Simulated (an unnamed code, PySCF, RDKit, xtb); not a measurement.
# Solving LiAlPN2H, step by step, part 2 of 2

Task: start from the formula LiAlPN2H, draw up candidate structures, narrow them down in stages, and characterise the one that lies lowest at 298.15 K.

xtb, the unnamed code and PySCF; isolated molecules.

### 11 The ranking

Energies in kcal/mol from c110a; G adds the thermal terms to the CCSD(T)/def2-TZVP energy.

```tsv
label	SMILES	spin	PBE0-D3(BJ)/pcseg-1	HF/def2-TZVP	MP2/def2-TZVP	CCSD(T)/def2-TZVP	G	share at equilibrium	T1
c110a	[Li][N]1[Al][NH][P]1 ‡	singlet	0.0	0.0	0.0	0.0	0.0	100.0 %	0.018
c648a	[Li][N]1[AlH]2[N][P]12 ‡	singlet	10.4	8.6	2.2	6.4	4.5	< 0.1 %	0.019
```

‡ marks the bonded skeleton alone, with all bonds drawn single: no Lewis structure was assigned that passes a check against the bond lengths.

Lowest found: c110a, `[Li][N]1[Al][NH][P]1` ‡, a singlet of point group C1. Bond lengths: Al1–N3 2.028 Å, Li2–N3 1.779 Å, Al1–N4 1.948 Å, N3–P5 1.587 Å, N4–P5 1.661 Å, N4–H6 1.014 Å. Angles: Al1–N3–Li2 91.9°, Al1–N3–P5 91.6°, Li2–N3–P5 173.0°, N3–Al1–N4 76.6°, Al1–N4–P5 92.2°, N3–P5–N4 98.6°, Al1–N4–H6 142.9°, P5–N4–H6 123.0°.

```xyz
6

Al   -0.9123    0.3175   -2.3985
Li   -0.8459    0.5391    0.3336
N     0.2865    1.0546   -0.9385
N     0.6118    1.0301   -3.3809
P     1.2690    1.6956   -2.0079
H     0.9383    1.2557   -4.3144
```

‡ marks the bonded skeleton alone, with all bonds drawn single: no Lewis structure was assigned that passes a check against the bond lengths.

### 12 Density, orbitals and dipole (PBE0/def2-TZVPD)

Input file input.yaml:

```yaml
crystal:
  periodic: [false, false, false]
  atoms:
    - {symbol: Al, position_ang: [-0.912289, 0.317482, -2.398480]}
    - {symbol: Li, position_ang: [-0.845908, 0.539146, 0.333632]}
    - {symbol: N, position_ang: [0.286476, 1.054596, -0.938455]}
    - {symbol: "N", position_ang: [0.611828, 1.030112, -3.380885]}
    - {symbol: P, position_ang: [1.268996, 1.695567, -2.007883]}
    - {symbol: H, position_ang: [0.938276, 1.255674, -4.314436]}
basis:
  gaussian:
    orbitals: def2-TZVPD
total_charge: 0
hamiltonian:
  xc: pbe0
output: {forces: true, orbitals: {seedname: orbitals}}
```

Started as:

```
$ dft run input.yaml --threads 2 --pin off --max-ram 4350MiB --events-out events.jsonl --progress --plain --runs-dir runs
```

Output (excerpt; [...] marks lines left out):

```text
Warning: RAYON_NUM_THREADS=2 ignored (pool sized by the plan → 2); use --threads N
Functional definition: PBE0
  name "PBE0"
[...]
1160 factors; their error is unknown
[...]
mean field -19079.27545338 eV, -701.1504405142 hartree, gradient 2.7e-5 eV, S^2 0.000000; 0 other end points of the search recorded, 0 dependent functions left out
[...]
reference -19079.27549185 eV, -701.1504419280 hartree; 23, 23 occupied and 163, 163 virtual orbitals, 1160 factors
Total energy: -19079.27549185 eV, -701.1504419280 hartree
Atom 0 at    -0.912289     0.317482    -2.398480 Å, force     0.367846     0.222081     0.094725 eV/Å
Atom 1 at    -0.845908     0.539146     0.333632 Å, force     0.064721     0.031200    -0.127879 eV/Å
Atom 2 at     0.286476     1.054596    -0.938455 Å, force     0.251771     0.179997    -0.328425 eV/Å
Atom 3 at     0.611828     1.030112    -3.380885 Å, force     0.221712     0.215352     0.253600 eV/Å
Atom 4 at     1.268996     1.695567    -2.007883 Å, force    -0.830158    -0.613918    -0.110038 eV/Å
Atom 5 at     0.938276     1.255674    -4.314436 Å, force    -0.075891    -0.034711     0.218016 eV/Å
Dipole moment:    -0.101296    -0.025741     0.792634 e Å
```

Wall time 4.5 s (2 threads of Intel Xeon at 2.60GHz (Ice Lake), shared host); peak memory 0.47 GiB.

### 13 Frequencies after a tight-binding relaxation (GFN2-xTB)

Input file start.xyz:

```xyz
6
c110a
Al    -0.912289     0.317482    -2.398480
Li    -0.845908     0.539146     0.333632
N      0.286476     1.054596    -0.938455
N      0.611828     1.030112    -3.380885
P      1.268996     1.695567    -2.007883
H      0.938276     1.255674    -4.314436
```

Started as:

```
$ xtb start.xyz --gfn 2 --ohess tight
```

Output (excerpt; [...] marks lines left out):

```text
* xtb version 6.7.1
[...]
          :  # basis functions                  33          :
[...]
          :  # electrons                        20          :
[...]
          :  Hamiltonian                  GFN2-xTB          :
[...]
          :  net charge                          0          :
          :  unpaired electrons                  0          :
[...]
   *** convergence criteria satisfied after 15 iterations ***
[...]
   *** GEOMETRY OPTIMIZATION CONVERGED AFTER 14 ITERATIONS ***
[...]
   *** convergence criteria satisfied after 3 iterations ***
[...]
         ::                     SUMMARY                     ::
         :::::::::::::::::::::::::::::::::::::::::::::::::::::
         :: total energy             -10.224248973674 Eh    ::
         :: gradient norm              0.000169868553 Eh/a0 ::
         :: HOMO-LUMO gap              1.218742798597 eV    ::
         ::.................................................::
         :: SCC energy               -10.308648073046 Eh    ::
         :: -> isotropic ES            0.063823821102 Eh    ::
         :: -> anisotropic ES          0.002257266859 Eh    ::
         :: -> anisotropic XC          0.000513919228 Eh    ::
         :: -> dispersion             -0.004077065719 Eh    ::
         :: repulsion energy           0.084399099371 Eh    ::
         :: add. restraining           0.000000000000 Eh    ::
         :: total charge               0.000000000000 e     ::
         :::::::::::::::::::::::::::::::::::::::::::::::::::::
[...]
        10        2.0000           -0.2805983              -7.6355 (HOMO)
        11                         -0.2358103              -6.4167 (LUMO)
[...]
     #   Z          covCN         q      C6AA      α(0)
     1  13 Al       3.272     0.244    96.186    19.985
     2   3 Li       1.673     0.337    37.726    18.577
     3   7 N        2.343    -0.522    34.254     8.690
     4   7 N        2.499    -0.352    29.111     8.013
     5  15 P        2.658     0.155   154.829    22.443
     6   1 H        0.866     0.138     1.487     1.910
[...]
          | TOTAL ENERGY              -10.224248973678 Eh   |
          | TOTAL ENTHALPY            -10.196066858561 Eh   |
          | TOTAL FREE ENERGY         -10.232971937525 Eh   |
          | GRADIENT NORM               0.000169801865 Eh/α |
[...]
```

### 14 Electronic excitations (TD-B3LYP/def2-SVPD)

An in-house driver calls PySCF's response routines at TD-B3LYP/def2-SVPD; it has no typed input.

Output:

```text
coarse grid: 7072 points
cycle   1  E = -700.9790784018  dE =  5.953e-01  |g| = 8.802e-01  |ddm| = 3.157e+00
cycle   2  E = -699.8443870432  dE =  1.135e+00  |g| = 2.085e+00  |ddm| = 3.145e+00
cycle   3  E = -701.1323867889  dE = -1.288e+00  |g| = 3.772e-01  |ddm| = 2.590e+00
cycle   4  E = -701.1538774582  dE = -2.149e-02  |g| = 2.481e-01  |ddm| = 5.609e-01
cycle   5  E = -701.1685606184  dE = -1.468e-02  |g| = 2.808e-02  |ddm| = 2.489e-01
cycle   6  E = -701.1688227558  dE = -2.621e-04  |g| = 6.280e-03  |ddm| = 5.897e-02
cycle   7  E = -701.1688351595  dE = -1.240e-05  |g| = 1.499e-03  |ddm| = 1.137e-02
cycle   8  E = -701.1688358027  dE = -6.431e-07  |g| = 4.904e-04  |ddm| = 3.030e-03
final grid: 62024 points
cycle   9  E = -701.2473808065  dE = -5.225e-05  |g| = 4.788e-03  |ddm| = 4.613e-02
cycle  10  E = -701.2473651120  dE =  1.569e-05  |g| = 9.444e-03  |ddm| = 1.276e-02
cycle  11  E = -701.2473855590  dE = -2.045e-05  |g| = 1.519e-03  |ddm| = 9.033e-03
cycle  12  E = -701.2473860845  dE = -5.255e-07  |g| = 5.332e-04  |ddm| = 1.874e-03
cycle  13  E = -701.2473861478  dE = -6.328e-08  |g| = 1.606e-04  |ddm| = 6.225e-04
cycle  14  E = -701.2473861556  dE = -7.794e-09  |g| = 2.486e-05  |ddm| = 2.394e-04
cycle  15  E = -701.2473861558  dE = -2.076e-10  |g| = 6.529e-06  |ddm| = 5.096e-05
converged SCF energy = -701.2473861558

Static polarisability (au): isotropic 104.143, principal 82.505 100.482 129.441

Singlet excitations
state   eV       nm        f      main configurations
  1   1.8289    677.9   0.02317   H->L 0.98
  2   2.3573    526.0   0.10696   H->L+1 0.98
  3   3.4438    360.0   0.02181   H->L+2 0.85, H-1->L 0.13
  4   3.5473    349.5   0.06332   H->L+3 0.82, H-1->L 0.10
  5   3.8064    325.7   0.05389   H-1->L 0.72, H->L+3 0.13, H->L+2 0.08
  6   4.0817    303.8   0.00908   H-1->L+1 0.85, H->L+5 0.11
  7   4.1063    301.9   0.05971   H->L+4 0.95
  8   4.2155    294.1   0.01680   H->L+5 0.72, H-2->L 0.17, H-1->L+1 0.08

Triplet excitations (Tamm-Dancoff, eV): 1.2894 1.8771 2.6823
```

The roots found:

```tsv
excited state	energy (eV)	strength
1	1.829	0.0232
2	2.357	0.1070
3	3.444	0.0218
4	3.547	0.0633
5	3.806	0.0539
6	4.082	0.0091
7	4.106	0.0597
8	4.215	0.0168
```

### 15 NMR shieldings (GIAO PBE0/pcSseg-1)

An in-house driver calls PySCF's response routines at GIAO PBE0/pcSseg-1; it has no typed input.

Output:

```text
coarse grid: 7072 points
cycle   1  E = -700.8647639649  dE =  5.917e-01  |g| = 8.215e-01  |ddm| = 2.527e+00
cycle   2  E = -700.2285356928  dE =  6.362e-01  |g| = 1.692e+00  |ddm| = 2.189e+00
cycle   3  E = -700.9925484607  dE = -7.640e-01  |g| = 3.480e-01  |ddm| = 1.792e+00
cycle   4  E = -701.0182908986  dE = -2.574e-02  |g| = 1.385e-01  |ddm| = 3.508e-01
cycle   5  E = -701.0226155781  dE = -4.325e-03  |g| = 1.876e-02  |ddm| = 1.270e-01
cycle   6  E = -701.0227195130  dE = -1.039e-04  |g| = 5.693e-03  |ddm| = 3.100e-02
cycle   7  E = -701.0227279526  dE = -8.440e-06  |g| = 8.238e-04  |ddm| = 6.743e-03
final grid: 62024 points
cycle   8  E = -701.0388384059  dE = -4.674e-05  |g| = 8.202e-03  |ddm| = 2.033e-02
cycle   9  E = -701.0388047735  dE =  3.363e-05  |g| = 1.473e-02  |ddm| = 1.668e-02
cycle  10  E = -701.0388524853  dE = -4.771e-05  |g| = 1.813e-03  |ddm| = 1.140e-02
cycle  11  E = -701.0388532031  dE = -7.178e-07  |g| = 5.529e-04  |ddm| = 1.773e-03
cycle  12  E = -701.0388532724  dE = -6.927e-08  |g| = 1.207e-04  |ddm| = 4.870e-04
cycle  13  E = -701.0388532760  dE = -3.608e-09  |g| = 2.978e-05  |ddm| = 1.502e-04
cycle  14  E = -701.0388532763  dE = -2.487e-10  |g| = 6.901e-06  |ddm| = 4.221e-05
converged SCF energy = -701.0388532763

GIAO shielding tensors (ppm)
atom      isotropic    diamagn.    paramagn.     s11        s22        s33       span
  0 Al     316.101     792.658    -476.557    162.385    211.190    574.729    412.345
  1 Li      92.047     100.586      -8.539     87.003     89.476     99.663     12.660
  2 N      -89.380     322.962    -412.342   -381.583    -50.498    163.941    545.524
  3 N       36.030     332.624    -296.593   -218.820    129.850    197.061    415.881
  4 P     -166.913     967.468   -1134.382   -505.765    -63.150     68.175    573.940
  5 H       25.468      32.495      -7.027     20.250     25.479     30.676     10.426
```

Isotropic shieldings (absolute, not shifts):

```tsv
atoms	shielding (ppm)
Al1	316.1
Li2	92.0
N3	-89.4
N4	36.0
P5	-166.9
H6	25.47
```

### 16 The cation at the same geometry (PBE0/def2-TZVPD)

Input file input.yaml:

```yaml
crystal:
  periodic: [false, false, false]
  atoms:
    - symbol: Al
      position_ang: [-0.912289, 0.317482, -2.398480]
    - symbol: Li
      position_ang: [-0.845908, 0.539146, 0.333632]
    - symbol: N
      position_ang: [0.286476, 1.054596, -0.938455]
    - symbol: "N"
      position_ang: [0.611828, 1.030112, -3.380885]
    - symbol: P
      position_ang: [1.268996, 1.695567, -2.007883]
    - symbol: H
      position_ang: [0.938276, 1.255674, -4.314436]
basis:
  gaussian:
    orbitals: def2-TZVPD
total_charge: 1
magnetization:
  spin_polarized: true
  initial_magnetization: 1
hamiltonian:
  xc: pbe0
```

Started as:

```
$ dft run input.yaml --threads 2 --pin off --max-ram 4350MiB --events-out events.jsonl --progress --plain --runs-dir runs
```

Output:

```text
Warning: RAYON_NUM_THREADS=2 ignored (pool sized by the plan → 2); use --threads N
Functional definition: PBE0
  name "PBE0"
  parameter a = 0.25
  parameter kappa = 0.804
  parameter beta = 0.06672455060314922
  exchange = (1 - a)*pbe_x(kappa = kappa, mu = beta*pi^2/3) + a*exact_x
  correlation = pbe_c(beta = beta)
1160 factors; their error is unknown
mean field evaluation 1: about -19042.2623 eV, gradient 8.6e1 eV
mean field evaluation 2: about -18883.5956 eV, gradient 1.5e2 eV
mean field evaluation 4: about -19066.5371 eV, gradient 3.7e1 eV
mean field evaluation 8: about -19072.8872 eV, gradient 2.1e-1 eV
mean field evaluation 16: about -19072.9338 eV, gradient 1.6e-3 eV
mean field -19072.93377802 eV, -700.9173882436 hartree, gradient 4.2e-5 eV, S^2 0.757656; 0 other end points of the search recorded, 0 dependent functions left out
reference -19072.93381391 eV, -700.9173895624 hartree; 23, 22 occupied and 163, 164 virtual orbitals, 1160 factors
Total energy: -19072.93381391 eV, -700.9173895624 hartree
```

It took 6.3 s on 2 threads of Intel Xeon at 2.60GHz (Ice Lake), shared host; peak memory 0.56 GiB.

Difference from the parent: 6.34 eV.

### 17 The anion at the same geometry (PBE0/def2-TZVPD)

Input file input.yaml:

```yaml
crystal:
  periodic: [false, false, false]
  atoms:
    - {symbol: Al, position_ang: [-0.912289, 0.317482, -2.398480]}
    - {symbol: Li, position_ang: [-0.845908, 0.539146, 0.333632]}
    - {symbol: "N", position_ang: [0.286476, 1.054596, -0.938455]}
    - {symbol: N, position_ang: [0.611828, 1.030112, -3.380885]}
    - {symbol: P, position_ang: [1.268996, 1.695567, -2.007883]}
    - {symbol: H, position_ang: [0.938276, 1.255674, -4.314436]}
basis:
  gaussian:
    orbitals: def2-TZVPD
total_charge: -1
magnetization:
  spin_polarized: true
  initial_magnetization: 1
hamiltonian:
  xc: {name: PBE0}
scf:
  lower_state_search: "off"
```

Started as:

```
$ dft run input.yaml --threads 2 --pin off --max-ram 4350MiB --events-out events.jsonl --progress --plain --runs-dir runs
```

Output (excerpt; [...] marks lines left out):

```text
Warning: RAYON_NUM_THREADS=2 ignored (pool sized by the plan → 2); use --threads N
Functional definition: PBE0
  name "PBE0"
[...]
1160 factors; their error is unknown
[...]
mean field -19079.74479153 eV, -701.1676883732 hartree, gradient 6.4e-6 eV, S^2 0.768877; 0 other end points of the search recorded, 0 dependent functions left out
reference -19079.74483619 eV, -701.1676900145 hartree; 24, 23 occupied and 162, 163 virtual orbitals, 1160 factors
Total energy: -19079.74483619 eV, -701.1676900145 hartree
Checks for a lower state left out: stability, starts, cluster_reference, orbital_swaps, neighbouring_geometries, increment
```

Wall time 5.7 s (2 threads of Intel Xeon at 2.60GHz (Ice Lake), shared host); peak memory 0.51 GiB.

Parent less the species with the added electron: 0.47 eV.

### 18 The triplet at the same geometry (PBE0/def2-TZVPD)

input.yaml: that of step 17 with these lines changed.

```diff
@@ -12,9 +12,7 @@
     orbitals: def2-TZVPD
-total_charge: -1
+hamiltonian:
+  xc: {name: PBE0}
 magnetization:
   spin_polarized: true
-  initial_magnetization: 1
-hamiltonian:
-  xc: {name: PBE0}
-scf:
-  lower_state_search: "off"
+  initial_magnetization: 2
+total_charge: 0
```

Started as:

```
$ dft run input.yaml --threads 2 --pin off --max-ram 4350MiB --events-out events.jsonl --progress --plain --runs-dir runs
```

Output:

```text
Warning: RAYON_NUM_THREADS=2 ignored (pool sized by the plan → 2); use --threads N
Functional definition: PBE0
  name "PBE0"
  parameter a = 0.25
  parameter kappa = 0.804
  parameter beta = 0.06672455060314922
  exchange = (1 - a)*pbe_x(kappa = kappa, mu = beta*pi^2/3) + a*exact_x
  correlation = pbe_c(beta = beta)
1160 factors; their error is unknown
mean field evaluation 1: about -19057.7548 eV, gradient 6.7e1 eV
mean field evaluation 2: about -18860.3584 eV, gradient 1.5e2 eV
mean field evaluation 4: about -19071.1782 eV, gradient 3.2e1 eV
mean field evaluation 8: about -19077.9118 eV, gradient 9.3e-1 eV
mean field evaluation 16: about -19077.9676 eV, gradient 6.7e-3 eV
mean field evaluation 32: about -19077.9676 eV, gradient 3.3e-5 eV
mean field -19077.96758500 eV, -701.1023772377 hartree, gradient 1.9e-5 eV, S^2 2.012433; 5 other end points of the search recorded, 0 dependent functions left out
reference -19077.96762691 eV, -701.1023787781 hartree; 24, 22 occupied and 162, 164 virtual orbitals, 1160 factors
Total energy: -19077.96762691 eV, -701.1023787781 hartree
```

It took 11 s on 2 threads of Intel Xeon at 2.60GHz (Ice Lake), shared host; peak memory 0.58 GiB.

It lies 1.31 eV above the singlet.

### 19 Stability of the closed-shell solution (PBE0/def2-SVP)

Input file input.py:

```python
from pyscf import gto, dft

mol = gto.M(
    atom='''
Al  -0.912289   0.317482  -2.398480
Li  -0.845908   0.539146   0.333632
N    0.286476   1.054596  -0.938455
N    0.611828   1.030112  -3.380885
P    1.268996   1.695567  -2.007883
H    0.938276   1.255674  -4.314436
''',
    verbose=3,
    charge=0,
    basis='def2-svp',
    max_memory=3100,
)

myscf = dft.RKS(mol, xc='pbe0')
myscf = myscf.density_fit(auxbasis='def2-universal-jkfit')
myscf.max_cycle = 100
myscf.grids.level = 3
myscf.kernel()
if not myscf.converged:
    myscf = myscf.newton().run(myscf.mo_coeff, myscf.mo_occ)

energy = myscf.e_tot
print('E(%s) = %.9f' % ('PBE0', energy))
mo_i, mo_e, stable_i, stable_e = myscf.stability(internal=True, external=True, return_status=True)
print('stable: internal', stable_i, 'external', stable_e)
```

Started as:

```
$ OMP_NUM_THREADS=2 python input.py
```

Output:

```text
converged SCF energy = -700.801439002338
E(PBE0) = -700.801439002
<class 'pyscf.df.df_jk.DFRKS'> wavefunction is stable in the internal stability analysis
<class 'pyscf.df.df_jk.DFRKS'> wavefunction is stable in the real -> complex stability analysis
<class 'pyscf.df.df_jk.DFRKS'> wavefunction is stable in the RHF/RKS -> UHF/UKS stability analysis
stable: internal True external True
```

### 20 What came out

This closing draws on all 2 parts.

| quantity | value |
| --- | --- |
| lowest structure found | [Li][N]1[Al][NH][P]1 ‡, singlet, C1 |
| next finalist | [Li][N]1[AlH]2[N][P]12 ‡, singlet, 4.5 kcal/mol higher in G |
| share at equilibrium, among the finalists | 100.0 % |
| funnel | 109 starts, 53 minima at GFN2-xTB, 9 screening runs, 3 relaxed, 2 ranked |
| harmonic wavenumbers, lowest and highest (PBE0-D3(BJ)/pcseg-1) | 88 and 3621 cm⁻¹ |
| rotational constants, same geometry | 0.1994, 0.1478, 0.0851 cm⁻¹ |
| dipole moment (PBE0/def2-TZVPD) | 3.84 D |
| HOMO energy (PBE0/def2-TZVPD) | -4.60 eV |
| LUMO energy (PBE0/def2-TZVPD) | -1.58 eV |
| HOMO–LUMO gap (PBE0/def2-TZVPD) | 3.02 eV |
| lowest excitation (TD-B3LYP/def2-SVPD) | 1.83 eV (f = 0.023) |
| strongest of the states computed, same level | 2.36 eV (f = 0.107) |
| lowest triplet excitation, same level, Tamm-Dancoff | 1.29 eV |
| vertical ionisation energy | 6.34 eV |
| vertical electron affinity | 0.47 eV |
| vertical triplet less singlet | +1.31 eV |

**Reading.** The search ends on `[Li][N]1[Al][NH][P]1` ‡. Among the finalists first place is clear (4.5 kcal/mol); structures outside the list aren't covered. PBE0-D3(BJ)/pcseg-1, HF/def2-TZVP and MP2/def2-TZVP already put its bonding pattern lowest among the structures in one piece. Lowest found is not proven lowest: the search is finite, and each finalist counts with one conformer. Patterns outside the rules of the enumeration were met only by chance. Bonds to the alkali or alkaline-earth atom are largely ionic, and its place along soft bends is ill-defined.

‡ marks the bonded skeleton alone, with all bonds drawn single: no Lewis structure was assigned that passes a check against the bond lengths.
